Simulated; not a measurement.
# Monolayer SiSeS (1H type, a generated structure): relaxation and tunnelling images

The task: relax monolayer SiSeS (1H type, a generated structure) and compute the vacuum tail of its states by energy, as an STM tip samples it.

Method: DFT PBE+D3(BJ), scalar-relativistic, plane waves, PAW.

**1. The structure to begin with**

Symmetry: P3m1, No. 156, trigonal system. The conventional cell has a = 2.912 Å, b = 2.912 Å, c = 19.734 Å, α = 90.00°, β = 90.00°, γ = 120.00°. Si (site symmetry 3m) has 3 Se at 2.17 Å and 3 S at 2.17 Å as nearest neighbours. S (site symmetry 3m) has 3 Si at 2.17 Å as nearest neighbours. Se (site symmetry 3m) is surrounded by 3 Si at 2.17 Å.

As a file:

```cif
data_structure
_symmetry_space_group_name_H-M 'P3m1'
_symmetry_Int_Tables_number 156
_cell_length_a 2.9119
_cell_length_b 2.9119
_cell_length_c 19.7337
_cell_angle_alpha 90.000
_cell_angle_beta 90.000
_cell_angle_gamma 120.000
_cell_volume 144.91
loop_
_atom_site_label
_atom_site_type_symbol
_atom_site_symmetry_multiplicity
_atom_site_Wyckoff_symbol
_atom_site_fract_x
_atom_site_fract_y
_atom_site_fract_z
_atom_site_occupancy
Si1 Si 1 a 0.00000 0.00000 0.50000 1
S1 S 1 b 0.33333 0.66667 0.56927 1
Se1 Se 1 b 0.33333 0.66667 0.43073 1
```

Free-standing sheet.

**2. Relaxing the sheet and its cell in the plane**

File input.yaml:

```yaml
crystal:
  lattice:
    - [2.91187016, 0.0, 0.0]
    - [-1.45593508, 2.52175353, 0.0]
    - [0.0, 0.0, 19.7337269978]
  atoms:
    - { symbol: Si, position: [0.0, 0.0, 0.5] }
    - { symbol: S, position: [0.33333333, 0.66666667, 0.5692653496] }
    - { symbol: Se, position: [0.33333333, 0.66666667, 0.4307346504] }
basis:
  ecutwfc: 420
  fft_grid_basis: typed
kpoints:
  mp_grid: { grid: [15, 15, 1] }
hamiltonian:
  xc: pbe
  dispersion: d3bj
scf:
  occupations: { method: gaussian, width: 0.05 }
output:
  forces: true
  eigenvalues: true
  stress: true
efield:
  axis: 3
  dipole_correction: true
  ramp_width: 0.04
relax:
  adjacent_minimum: "off"
  f_tol: 0.02
  max_steps: 60
  cell: { fix: [c, alpha, beta], stress_tol: 0.05 }
```

Run with:

```console
$ dft run input.yaml --threads 1 --pin off --max-ram 2211MiB --backend cpu --events-out ev --progress --plain --runs-dir out
```

Standard output, cut to the lines that bear on the results:

```text
Warning: RAYON_NUM_THREADS=1 ignored (pool sized by the plan → 1); use --threads N
[...]
Pseudopotentials: kind: paw
Pseudopotential: Si, paw, valence charge 4, recommended cutoff 420 eV (normal), Si.paw
Pseudopotential: S, paw, valence charge 6, recommended cutoff 420 eV (normal), S.paw
Pseudopotential: Se, paw, valence charge 16, recommended cutoff 420 eV (normal), Se.paw
Functional definition: PBE
[...]
Crystal: 3 atoms, lattice volume = 144.905 Å³
Basis set: ecut = 420 eV, 2837 PW (Γ), exchange–correlation on 40×40×270 points (8 copies of the dense FFT grid, shifted against one another)
Bands: 17, of which v1, the nominal top of the filled ones, is band 13 counted from 1 (12 counted from 0)
Symmetry: 6 space group operations
Space group: P3m1 (ITA 156), of the structure as read, at distance tolerance 5.3e-5 Å
k-points: 27 of 225 (time reversal used)
[...]
SCF iter   1: F=—  HF=-7004.985604 eV  |F-HF|=—  |Δ(HF+E_count)|=         —  Δρ=3.85e-3  dr2=3.05e-2  ethr=1.77e-3  p=-0.041 e·Å  D=-5.11e-2 V/Å  ΔV_dip=1.01 eV  dr2_dipole=3.51e-3  V_vac-E_F(+/−)=5.27/4.26 eV  ⟨swp⟩=10.8  Hψ=3644  notcnv=0
[...]
relax step   1: F+E_penalty+E_count = -7004.98203680 eV  Δ(F+E_penalty+E_count) = +0.000e0 eV  max|allowed force component| = 8.053e0 eV/Å  Δτ_max = 0.0000 Å  P = +17.693 GPa  Ω = 144.905 Å³  fix = [c, alpha, beta]  reactions: c +18.420 GPa  (9 SCF iters, dr2 threshold 1.00e-7 eV, accepted)
[...]
Dipole field:    D = -0.014777 V/Å  (p = -0.015194 e·Å, saw-weighted, corrected)
Work function:   Φ+ = 5.2685 eV   Φ− = 4.9770 eV
Levels:          The Fermi level and band energies are counted from a zero that moves with the ramp; work functions are not
[...]
--- Forces (eV/Å), atoms counted from 1 ---
  atom   1  Si     0.00000000    -0.00000000    -0.00284956
  atom   2  S      0.00000000     0.00000000    -0.00044199
  atom   3  Se     0.00000000     0.00000000     0.00329030
[...]
--- Stress (GPa, compression-positive) ---
        0.005979       0.000000       0.000000
        0.000000       0.005979       0.000000
        0.000000       0.000000      -0.009240
  P = ⅓ Tr σ = 0.0009 GPa (0.009 kbar)
--- Band table (eV; the first three rows and the last of 27) ---
  k-point 0: bands = ["-48.6862", "-48.6862", "-48.6370", "-48.6370", "-48.6235", "-16.9094", "-14.9678", "-8.3436", "-3.8059", "-2.5041", "-2.5041", "-0.4603", "-0.4603", "0.5601", "2.7321", "2.7321", "3.1729"]
[...]
--- Relaxed structure (8 steps of the walk, 8 accepted, 2 SCFs on fresh bases) ---
  F+E_penalty+E_count = -7007.70165345 eV   max|allowed force component| = 3.291e-3 eV/Å   (the final SCF, on the basis selected at the relaxed cell)
  cell:  # Å, volume = 186.0601 Å³
    - [3.2995652367515276, 2.869520009578806e-17, 4.846833606496129e-127]
    - [-1.6497826183757638, 2.8575073164708384, -3.308613379521677e-127]
    - [3.284696293425171e-126, -6.927016206783575e-127, 19.7337269978]
  atoms:
    - { symbol: Si, position: [3.7007434429898756e-17, 3.289549685743081e-17, 0.5036673808598987] }
    - { symbol: S, position: [0.3333333333333334, 0.6666666666666667, 0.5757789899244065] }
    - { symbol: Se, position: [0.3333333333333334, 0.6666666666666667, 0.4205536292156949] }
```

Wall time 2 min (1 thread of Intel Xeon Platinum 8259CL at 2.50GHz (Skylake/Cascade Lake), shared host); peak memory 0.56 GiB.

Step by step:

```csv
step,energy from step 1 (eV/cell),largest force component (eV/Å)
1,0.0000,8.0529
2,-2.1522,2.1929
3,-2.5982,0.9716
4,-2.7090,0.0579
5,-2.7125,0.0897
6,-2.7127,0.0593
7,-2.7128,0.0058
8,-2.7195,0.0046
9,-2.7196,0.0033
10,-2.7196,0.0033
```

Step 1 is the start. Steps 8, 10 each repeat the geometry before them on a plane-wave basis chosen anew, so the energy can jump there without any move.


|  | before | after | change |
| --- | --- | --- | --- |
| a (Å) | 2.912 | 3.300 | +13.3 % |
| b (Å) | 2.912 | 3.300 | +13.3 % |
| γ (°) | 120.00 | 120.00 | -0.0 % |
| thickness between outer atoms (Å) | 2.734 | 3.063 | +12.1 % |

A dipole layer in the vacuum cancels the field that periodic copies would set up if the slab's two faces differ.

Read from this run: work function 5.27 eV (top face), 4.98 eV (bottom face); dipole along +c -0.015 e·Å per cell.

**3. The cell for the images**

Clean surface before relaxation. Its planes from the bottom up:

| plane | atoms per cell | height over the lowest (Å) |
| --- | --- | --- |
| 1 | Se | 0.00 |
| 2 | Si | 1.64 |
| 3 | S | 3.06 |

**4. Relaxing the atoms**

File input.yaml:

```yaml
crystal:
  lattice:
    - [3.2995652368, 0.0, 0.0]
    - [-1.6497826184, 2.8575073165, 0.0]
    - [0.0, 0.0, 20.0631748914]
  atoms:
    - { symbol: Si, position: [0.0, 0.0, 0.5054107408] }
    - { symbol: S, position: [0.3333333333, 0.6666666667, 0.5763382393] }
    - { symbol: Se, position: [0.3333333333, 0.6666666667, 0.4236617607] }
basis:
  ecutwfc: 420
  fft_grid_basis: typed
kpoints:
  mp_grid: { grid: [9, 9, 1] }
hamiltonian:
  xc: pbe
  dispersion: d3bj
scf:
  occupations: { method: gaussian, width: 0.05 }
output:
  forces: true
  eigenvalues: true
efield:
  axis: 3
  dipole_correction: true
  ramp_width: 0.04
relax:
  adjacent_minimum: "off"
  f_tol: 0.04
  max_steps: 40
```

Run with:

```console
$ dft run input.yaml --threads 1 --pin off --max-ram 2211MiB --backend cpu --events-out ev --progress --plain --runs-dir out
```

Standard output:

```text
Warning: RAYON_NUM_THREADS=1 ignored (pool sized by the plan → 1); use --threads N
Engine: dft, x86_64-unknown-linux-gnu
[... 5 set-up lines as earlier in the session ...]
  parameter kappa = 0.804
  parameter beta = 0.06672455060314922
  exchange = pbe_x(kappa = kappa, mu = beta*pi^2/3)
  correlation = pbe_c(beta = beta)
Crystal: 3 atoms, lattice volume = 189.166 Å³
Basis set: ecut = 420 eV, 3751 PW (Γ), exchange–correlation on 48×48×270 points (8 copies of the dense FFT grid, shifted against one another)
Bands: 17, of which v1, the nominal top of the filled ones, is band 13 counted from 1 (12 counted from 0)
[... 1 set-up line as earlier in the session ...]
Space group: P3m1 (ITA 156), of the structure as read, at distance tolerance 5.7e-5 Å
k-points: 12 of 81 (time reversal used)
Non-local potential: Si, projectors of the file, l = 0: 2, l = 1: 2, l = 2: 2
Non-local potential: S, projectors of the file, l = 0: 2, l = 1: 2, l = 2: 2
Non-local potential: Se, projectors of the file, l = 0: 2, l = 1: 2, l = 2: 3, l = 3: 1
PAW form: soft (Blöchl's): semilocal exchange-correlation on the pseudo side does not see the compensation charge
PAW one-centre angular grid: Si, 110 points (default); XC on 64 Gauss nodes
PAW one-centre angular grid: S, 110 points (default); XC on 64 Gauss nodes
PAW one-centre angular grid: Se, 590 points (default); XC on 64 Gauss nodes
Initial density: superposition of atomic densities (neutral atoms: chi_scale 0, normalization atom), corrected by the library's trained network
Initial wavefunctions: pseudopotential atomic-orbital guess
Functional: x = pbe(κ = 0.804, μ = 0.2195149727645171), c = pbe(β = 0.06672455060314922)
SCF iter   1: F=—  HF=-7007.717059 eV  |F-HF|=—  |Δ(HF+E_count)|=         —  Δρ=2.09e-3  dr2=8.53e-3  ethr=1.77e-3  p=-0.029 e·Å  D=-2.74e-2 V/Å  ΔV_dip=0.55 eV  dr2_dipole=6.77e-4  V_vac-E_F(+/−)=5.43/4.88 eV  ⟨swp⟩=8.7  Hψ=1384  notcnv=0
efield: sawtooth ramp at fractional position 0.9800 (placed from the atoms, in the widest stretch of the axis that holds none; the zero of the levels goes with the place), width 0.0400; the density the first Hamiltonian is built on has a dipole p = -0.029 e·Å; the dipole correction subtracts the counter field D = -2.74e-2 V/Å, which shifts the + side's vacuum level by +0.55 eV against the − side's; the planar-averaged density in the ramp window peaks in size at 1.4e-5 e/Å³
preconditioner: auto → LDOS  [insulator: Δε(μ)=0.255 eV  Ē_g=9.771 eV  σ=0.050 eV  W_gap=0.67  n_scr=12 (ndim 8)  ℏωp=10.8 eV  f_vac=0.659  D(μ)=1.57/eV (n_scr^D=6)  ε∞_Penn≈2.2  β→1.0]
SCF iter   2: F=—  HF=-7007.717642 eV  |F-HF|=—  |Δ(HF+E_count)|=   5.83e-4  Δρ=6.45e-4  dr2=1.04e-3  ethr=3.28e-5  p=-0.017 e·Å  D=-1.65e-2 V/Å  ΔV_dip=0.33 eV  dr2_dipole=7.19e-5  V_vac-E_F(+/−)=5.30/4.97 eV  ⟨swp⟩=2.4  Hψ=453  notcnv=0  defer=1
SCF iter   3: F=—  HF=-7007.717517 eV  |F-HF|=—  |Δ(HF+E_count)|=   1.24e-4  Δρ=2.18e-4  dr2=1.56e-4  ethr=4.01e-6  p=-0.017 e·Å  D=-1.63e-2 V/Å  ΔV_dip=0.33 eV  dr2_dipole=1.43e-5  V_vac-E_F(+/−)=5.31/4.98 eV  ⟨swp⟩=2.2  Hψ=340  notcnv=0  defer=1
iter 4 did not close the SCF: its close was put off for the readings that it lacked (scf_convergence_deferred on its scf_iter line)
SCF iter   4: F=-7007.717453 eV  HF=-7007.717482 eV  |F-HF|=2.90e-5  |Δ(HF+E_count)|=   3.57e-5  Δρ=6.53e-5  dr2=3.13e-5  ethr=6.00e-7  p=-0.017 e·Å  D=-1.60e-2 V/Å  ΔV_dip=0.32 eV  dr2_dipole=4.36e-6  V_vac-E_F(+/−)=5.30/4.98 eV  ⟨swp⟩=2.1  Hψ=297  notcnv=0  defer=1
iter 5 did not close the SCF: its close was put off for the readings that it lacked (scf_convergence_deferred on its scf_iter line)
SCF iter   5: F=-7007.717475 eV  HF=-7007.717479 eV  |F-HF|=3.91e-6  |Δ(HF+E_count)|=   2.79e-6  Δρ=1.74e-5  dr2=3.73e-6  ethr=1.20e-7  p=-0.016 e·Å  D=-1.57e-2 V/Å  ΔV_dip=0.32 eV  dr2_dipole=9.63e-7  V_vac-E_F(+/−)=5.30/4.98 eV  ⟨swp⟩=2.0  Hψ=257  notcnv=0  defer=1
SCF iter   6: F=-7007.717478 eV  HF=-7007.717479 eV  |F-HF|=4.42e-7  |Δ(HF+E_count)|=   2.51e-7  Δρ=5.66e-6  dr2=4.57e-7  ethr=1.43e-8  p=-0.016 e·Å  D=-1.56e-2 V/Å  ΔV_dip=0.31 eV  dr2_dipole=1.11e-7  V_vac-E_F(+/−)=5.30/4.98 eV  ⟨swp⟩=5.2  Hψ=950  notcnv=0
SCF 1 converged in 6 iterations: F = -7007.717478 eV  dr2 = 4.57e-7
relax step   1: F+E_penalty+E_count = -7007.71747819 eV  Δ(F+E_penalty+E_count) = +0.000e0 eV  max|allowed force component| = 1.196e-1 eV/Å  Δτ_max = 0.0000 Å  (6 SCF iters, dr2 threshold 4.00e-5 eV, accepted)
Initial density: handed on by an earlier stage of this run
Initial wavefunctions: those handed on with the density
iter 1 solved again at ethr=3.24e-6 eV; its pass at ethr=3.10e-3 eV (dr2=8.43e-4 eV) is discarded
SCF iter   1: F=—  HF=-7007.718049 eV  |F-HF|=—  |Δ(HF+E_count)|=         —  Δρ=3.44e-4  dr2=8.23e-4  ethr=3.24e-6  p=-0.016 e·Å  D=-1.56e-2 V/Å  ΔV_dip=0.31 eV  dr2_dipole=1.67e-4  V_vac-E_F(+/−)=5.33/5.01 eV  ⟨swp⟩=2.2  Hψ=790  notcnv=0  defer=1
efield: sawtooth ramp at fractional position 0.9800 (handed on by an earlier solve), width 0.0400; the density the first Hamiltonian is built on has a dipole p = -0.016 e·Å; the dipole correction subtracts the counter field D = -1.56e-2 V/Å, which shifts the + side's vacuum level by +0.31 eV against the − side's; the planar-averaged density in the ramp window peaks in size at 3.5e-6 e/Å³
preconditioner: auto → LDOS  [insulator: Δε(μ)=0.244 eV  Ē_g=9.726 eV  σ=0.050 eV  W_gap=0.67  n_scr=12 (ndim 8)  ℏωp=10.8 eV  f_vac=0.657  D(μ)=1.52/eV (n_scr^D=6)  ε∞_Penn≈2.2  β→1.0]
SCF iter   2: F=—  HF=-7007.717934 eV  |F-HF|=—  |Δ(HF+E_count)|=   1.16e-4  Δρ=1.32e-4  dr2=1.36e-4  ethr=3.16e-6  p=-0.016 e·Å  D=-1.50e-2 V/Å  ΔV_dip=0.30 eV  dr2_dipole=3.19e-5  V_vac-E_F(+/−)=5.31/5.01 eV  ⟨swp⟩=2.5  Hψ=296  notcnv=0  defer=1
SCF iter   3: F=—  HF=-7007.717925 eV  |F-HF|=—  |Δ(HF+E_count)|=   8.96e-6  Δρ=7.72e-5  dr2=3.51e-5  ethr=5.24e-7  p=-0.015 e·Å  D=-1.44e-2 V/Å  ΔV_dip=0.29 eV  dr2_dipole=4.20e-6  V_vac-E_F(+/−)=5.30/5.01 eV  ⟨swp⟩=2.0  Hψ=266  notcnv=0  defer=1
SCF iter   4: F=—  HF=-7007.717892 eV  |F-HF|=—  |Δ(HF+E_count)|=   3.26e-5  Δρ=1.76e-5  dr2=2.88e-6  ethr=1.35e-7  p=-0.015 e·Å  D=-1.44e-2 V/Å  ΔV_dip=0.29 eV  dr2_dipole=7.97e-7  V_vac-E_F(+/−)=5.30/5.01 eV  ⟨swp⟩=2.0  Hψ=272  notcnv=0  defer=1
SCF iter   5: F=—  HF=-7007.717892 eV  |F-HF|=—  |Δ(HF+E_count)|=   1.45e-7  Δρ=5.97e-6  dr2=1.72e-7  ethr=1.11e-8  p=-0.015 e·Å  D=-1.42e-2 V/Å  ΔV_dip=0.29 eV  dr2_dipole=2.29e-8  V_vac-E_F(+/−)=5.30/5.01 eV  ⟨swp⟩=2.1  Hψ=300  notcnv=0  defer=1
SCF iter   6: F=-7007.717892 eV  HF=-7007.717892 eV  |F-HF|=5.34e-10  |Δ(HF+E_count)|=   5.77e-8  Δρ=2.13e-6  dr2=1.73e-8  ethr=3.85e-10  p=-0.015 e·Å  D=-1.42e-2 V/Å  ΔV_dip=0.29 eV  dr2_dipole=5.96e-10  V_vac-E_F(+/−)=5.30/5.01 eV  ⟨swp⟩=7.9  Hψ=988  notcnv=0
SCF 2 converged in 6 iterations: F = -7007.717892 eV  dr2 = 1.73e-8
relax step   2: F+E_penalty+E_count = -7007.71789182 eV  Δ(F+E_penalty+E_count) = -4.136e-4 eV  max|allowed force component| = 6.389e-2 eV/Å  Δτ_max = 0.0098 Å  (6 SCF iters, accepted)
SCF iter   1: F=—  HF=-7007.718130 eV  |F-HF|=—  |Δ(HF+E_count)|=         —  Δρ=1.26e-4  dr2=3.55e-5  ethr=4.49e-6  p=-0.015 e·Å  D=-1.42e-2 V/Å  ΔV_dip=0.29 eV  dr2_dipole=1.87e-6  V_vac-E_F(+/−)=5.29/5.00 eV  ⟨swp⟩=2.0  Hψ=515  notcnv=0  defer=1
efield: sawtooth ramp at fractional position 0.9800 (handed on by an earlier solve), width 0.0400; the density the first Hamiltonian is built on has a dipole p = -0.015 e·Å; the dipole correction subtracts the counter field D = -1.42e-2 V/Å, which shifts the + side's vacuum level by +0.29 eV against the − side's; the planar-averaged density in the ramp window peaks in size at 4.1e-6 e/Å³
preconditioner: auto → LDOS  [insulator: Δε(μ)=0.249 eV  Ē_g=9.735 eV  σ=0.050 eV  W_gap=0.67  n_scr=12 (ndim 8)  ℏωp=10.8 eV  f_vac=0.658  D(μ)=1.52/eV (n_scr^D=6)  ε∞_Penn≈2.2  β→1.0]
SCF iter   2: F=—  HF=-7007.718096 eV  |F-HF|=—  |Δ(HF+E_count)|=   3.49e-5  Δρ=4.10e-5  dr2=6.75e-6  ethr=1.37e-7  p=-0.015 e·Å  D=-1.43e-2 V/Å  ΔV_dip=0.29 eV  dr2_dipole=4.12e-7  V_vac-E_F(+/−)=5.29/5.01 eV  ⟨swp⟩=2.2  Hψ=413  notcnv=0  defer=1
SCF iter   3: F=—  HF=-7007.718095 eV  |F-HF|=—  |Δ(HF+E_count)|=   3.75e-7  Δρ=1.32e-5  dr2=7.14e-7  ethr=2.60e-8  p=-0.015 e·Å  D=-1.43e-2 V/Å  ΔV_dip=0.29 eV  dr2_dipole=7.05e-8  V_vac-E_F(+/−)=5.29/5.01 eV  ⟨swp⟩=2.0  Hψ=263  notcnv=0  defer=1
SCF iter   4: F=—  HF=-7007.718095 eV  |F-HF|=—  |Δ(HF+E_count)|=   1.22e-8  Δρ=6.39e-6  dr2=2.47e-7  ethr=2.75e-9  p=-0.015 e·Å  D=-1.43e-2 V/Å  ΔV_dip=0.29 eV  dr2_dipole=3.38e-8  V_vac-E_F(+/−)=5.29/5.01 eV  ⟨swp⟩=2.2  Hψ=275  notcnv=0  defer=1
SCF iter   5: F=-7007.718095 eV  HF=-7007.718095 eV  |F-HF|=1.84e-8  |Δ(HF+E_count)|=   1.48e-8  Δρ=1.70e-6  dr2=2.20e-8  ethr=3.85e-10  p=-0.015 e·Å  D=-1.43e-2 V/Å  ΔV_dip=0.29 eV  dr2_dipole=4.32e-9  V_vac-E_F(+/−)=5.29/5.01 eV  ⟨swp⟩=6.9  Hψ=934  notcnv=0
SCF 3 converged in 5 iterations: F = -7007.718095 eV  dr2 = 2.20e-8
relax step   3: F+E_penalty+E_count = -7007.71809514 eV  Δ(F+E_penalty+E_count) = -2.033e-4 eV  max|allowed force component| = 1.439e-2 eV/Å  Δτ_max = 0.0035 Å  (5 SCF iters, accepted)
SCF converged after 5 iterations
Free energy (F): -7007.718095 eV
Harris-Foulkes:  -7007.718095 eV  (|F-HF|=1.84e-8)
Internal energy: -7007.716191 eV  (E = F + TS)
E sigma→0 (E₀):  -7007.717143 eV
Entropy (-TS):   -0.001905 eV (-0.635 meV/atom)
Fermi energy:    -0.957675 eV
Dipole field:    D = -0.014423 V/Å  (p = -0.015077 e·Å, saw-weighted, corrected)
Work function:   Φ+ = 5.2944 eV   Φ− = 5.0051 eV
Levels:          The Fermi level and band energies are counted from a zero that moves with the ramp; work functions are not
--- Per-component energies (eV) ---
  E_band       = -606.185060
  E_kinetic    = 267.923684
  E_local      = -15297.485349  (includes V_loc(G=0)·N_el)
  E_nonlocal   = -542.942997
  E_hartree    = 7493.993316
  E_xc         = -257.021670
  E_vxc        = -233.131874  (∫ρ·V_xc dr)
  E_paw        = -3023.940543  (= ΣΔE_a)
  E_vpaw       = 211.674514  (= ΣTr[D̂ρ^β])
  E_aug_tail   = -0.000580  (compensation charges beyond the density's cutoff)
  E_efield     = 0.000109  (sawtooth field / dipole correction)
  E_vefield    = -0.215439  (∫n·V_field dr)
  E_ewald      = 4352.560209
  E_disp       = -0.802370  (pairwise vdW)
  E_smearing   = -0.001905  (= −TS)
  E_closure    = -0.000000  (closes the sum)
  Σ components = -7007.718095   (vs F -7007.718095, Δ=0.00e0)
--- Forces (eV/Å), atoms counted from 1 ---
  atom   1  Si     0.00000000    -0.00000000     0.01439836
  atom   2  S      0.00000000     0.00000000    -0.01338364
  atom   3  Se    -0.00000000     0.00000000    -0.00098196
  max |Σ_I F_I| component: 3.28e-5 eV/Å
--- Band table (eV; the first three rows and the last of 12) ---
  k-point 0: bands = ["-48.7866", "-48.7866", "-48.7351", "-48.7351", "-48.7209", "-16.9654", "-15.0457", "-8.4256", "-3.8946", "-2.5716", "-2.5716", "-0.5241", "-0.5241", "0.4834", "2.6709", "2.6709", "3.0947"]
  k-point 1: bands = ["-48.7866", "-48.7861", "-48.7353", "-48.7352", "-48.7207", "-16.7906", "-14.8956", "-8.3147", "-3.8552", "-3.7526", "-2.8719", "-1.6883", "-0.7917", "1.0846", "2.3442", "3.1208", "3.5518"]
  k-point 2: bands = ["-48.7866", "-48.7849", "-48.7358", "-48.7353", "-48.7200", "-16.2873", "-14.4721", "-8.1493", "-5.7124", "-4.0664", "-3.4822", "-3.0039", "-1.3379", "0.5205", "2.1445", "3.8245", "3.8794"]
  k-point 11: bands = ["-48.7844", "-48.7841", "-48.7362", "-48.7362", "-48.7185", "-14.3461", "-13.0277", "-9.7242", "-7.4404", "-6.3552", "-5.4883", "-4.9673", "-1.8014", "-0.2604", "0.8360", "4.5248", "5.7761"]
--- Relaxed structure (3 steps of the walk, 3 accepted, 0 SCFs on fresh bases) ---
  F+E_penalty+E_count = -7007.71809514 eV   max|allowed force component| = 1.439e-2 eV/Å
  atoms:
    - { symbol: Si, position: [1.9616946340000716e-19, -2.8783559898885975e-17, 0.5056060242404213] }
    - { symbol: S, position: [0.3333333333333333, 0.6666666666666666, 0.576457778842743] }
    - { symbol: Se, position: [0.3333333333333333, 0.6666666666666666, 0.42334693771683596] }
```

Wall time 14 s (1 thread of Intel Xeon Platinum 8259CL at 2.50GHz (Skylake/Cascade Lake), shared host); peak memory 0.52 GiB.

Step by step:

| step | energy from step 1 (eV/cell) | largest force component (eV/Å) |
| --- | --- | --- |
| 1 | 0.0000 | 0.1196 |
| 2 | -0.0004 | 0.0639 |
| 3 | -0.0006 | 0.0144 |

Step 1 is the start.

This gives work function 5.29 eV (top face), 5.01 eV (bottom face); dipole along +c -0.015 e·Å per cell.

(Continued in part 2 of 2.)
